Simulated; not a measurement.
Predict the output of the script below (unnamed code through its Python package).

Script `opt_c5h4fn.py`:
```python
"""Minimum-energy structure of C5H4FN."""

import itertools

import dft as az
from ase import Atoms
from ase.data import atomic_numbers, covalent_radii
import numpy as np

BASIS_SET = "def2-SVP"
XC = "PBE0"

atoms = Atoms(["F", "C", "C", "C", "C", "N", "C", "H", "H", "H", "H"], positions=[
    [-0.53, -2.5746, -0.1984],
    [-0.2958, -1.2252, -0.1865],
    [-0.0518, -0.5865, 1.0034],
    [0.3494, 0.7836, 1.0048],
    [0.2844, 1.4309, -0.2284],
    [0.0194, 0.8576, -1.3977],
    [-0.2364, -0.4805, -1.351],
    [0.0016, -1.1342, 1.9372],
    [0.4981, 1.3208, 1.9705],
    [0.5088, 2.5014, -0.2436],
    [-0.4824, -0.9502, -2.2898],
])
c5h4fn = az.Crystal.molecule_from_ase(atoms)

calc = (
    c5h4fn.calculation()
    .basis(gaussian=BASIS_SET)
    .functional(XC)
)
symbols = [site.symbol for site in c5h4fn.cartesian_sites]
start = np.array([site.position_ang for site in c5h4fn.cartesian_sites], dtype=float)
def progress(event):
    if event["event"] == "relax_step":
        row = event["data"]
        print(f"step {row['step']:3d}  E = {row['lagrangian_ev']:.6f} eV  largest force component {row['allowed_force_max_ev_ang']:.4f} eV/A")


summary = calc.relax(force_tolerance=0.02).session().plan().execute(on_event=progress).report
end = np.array(summary["positions_ang"])

print("reference energy %16.6f eV" % summary["reference_energy_ev"])
print("total energy     %16.6f eV" % summary["free_energy_ev"])
print("occupied orbitals outside the frozen core (up, down):", summary["n_occupied"], " frozen:", summary["n_frozen"], " virtual:", summary["n_virtual"])

# pairs closer than 1.2 times the sum of covalent radii, before or after
radius = [covalent_radii[atomic_numbers[s]] for s in symbols]
span = lambda where, i, j: np.linalg.norm(where[i] - where[j])
bonded = [(i, j) for i, j in itertools.combinations(range(len(symbols)), 2) if min(span(start, i, j), span(end, i, j)) < 1.2 * (radius[i] + radius[j])]
print("pair        before    after (A)")
for i, j in bonded:
    print(f"{symbols[i]}{i}-{symbols[j]}{j}".ljust(10), f"{span(start, i, j):8.4f} {span(end, i, j):8.4f}")

charges = summary["charge_distribution"]
dipole = np.array(charges["dipole_moment_e_ang"]) * 4.803205
print("dipole (D): {:.3f} {:.3f} {:.3f}, length {:.3f}".format(*dipole, np.linalg.norm(dipole)))
print("atom  Mulliken   Lowdin")
for symbol, m, l in zip(symbols, charges["mulliken_charges_e"], charges["lowdin_charges_e"]):
    print(f"{symbol:4s} {m:9.3f} {l:8.3f}")
with open("c5h4fn_opt.xyz", "w") as handle:
    handle.write(f"{len(symbols)}\nrelaxed C5H4FN\n")
    handle.writelines(f"{s:2s} {x:11.6f} {y:11.6f} {z:11.6f}\n" for s, (x, y, z) in zip(symbols, end))
```

```console
$ python opt_c5h4fn.py
step   1  E = -9438.827582 eV  largest force component 1.8338 eV/A
step   2  E = -9438.991978 eV  largest force component 1.1139 eV/A
step   3  E = -9439.057639 eV  largest force component 0.7108 eV/A
step   4  E = -9439.072358 eV  largest force component 0.1424 eV/A
step   5  E = -9439.072652 eV  largest force component 0.0354 eV/A
step   6  E = -9439.072687 eV  largest force component 0.0040 eV/A
reference energy     -9439.072710 eV
total energy         -9439.072710 eV
occupied orbitals outside the frozen core (up, down): [25, 25]  frozen: 0  virtual: [93, 93]
pair        before    after (A)
F0-C1        1.3696   1.3287
C1-C2        1.3723   1.3876
C1-C6        1.3835   1.3935
C2-C3        1.4276   1.3924
C2-H7        1.0839   1.0921
C3-C4        1.3943   1.3954
C3-H8        1.1150   1.0923
C4-N5        1.3290   1.3306
C4-H9        1.0939   1.0956
N5-C6        1.3631   1.3275
C6-H10       1.0782   1.0960
dipole (D): 0.268 0.180 1.948, length 1.975
atom  Mulliken   Lowdin
F       -0.197    0.126
C        0.207   -0.140
C       -0.021   -0.020
C       -0.061   -0.031
C        0.047   -0.057
N       -0.160    0.112
C        0.005   -0.072
H        0.047    0.034
H        0.040    0.027
H        0.043    0.007
H        0.048    0.013
```

`c5h4fn_opt.xyz`, as written:
```text
11
relaxed C5H4FN
F    -0.549552   -2.506603   -0.217937
C    -0.269742   -1.208332   -0.176065
C     0.003710   -0.590902    1.036103
C     0.289038    0.771652    1.009193
C     0.285074    1.435563   -0.218120
N     0.020806    0.829639   -1.372928
C    -0.252380   -0.469318   -1.357358
H    -0.010116   -1.170738    1.961490
H     0.512242    1.312845    1.931341
H     0.506286    2.507505   -0.266525
H    -0.470066   -0.968210   -2.308694
```

The settings weren't tested for convergence. The end point is the stationary point reached from this start; no frequency run checks that it is a minimum, and the basis set is modest. The Löwdin charges here are taken after orthogonalising the functions within each atom; they differ from plain Löwdin charges, and their signs can be unphysical. Hardware and time: 47 s on 1 thread of Arm Neoverse V1, on a shared host, peak memory 0.36 GiB.
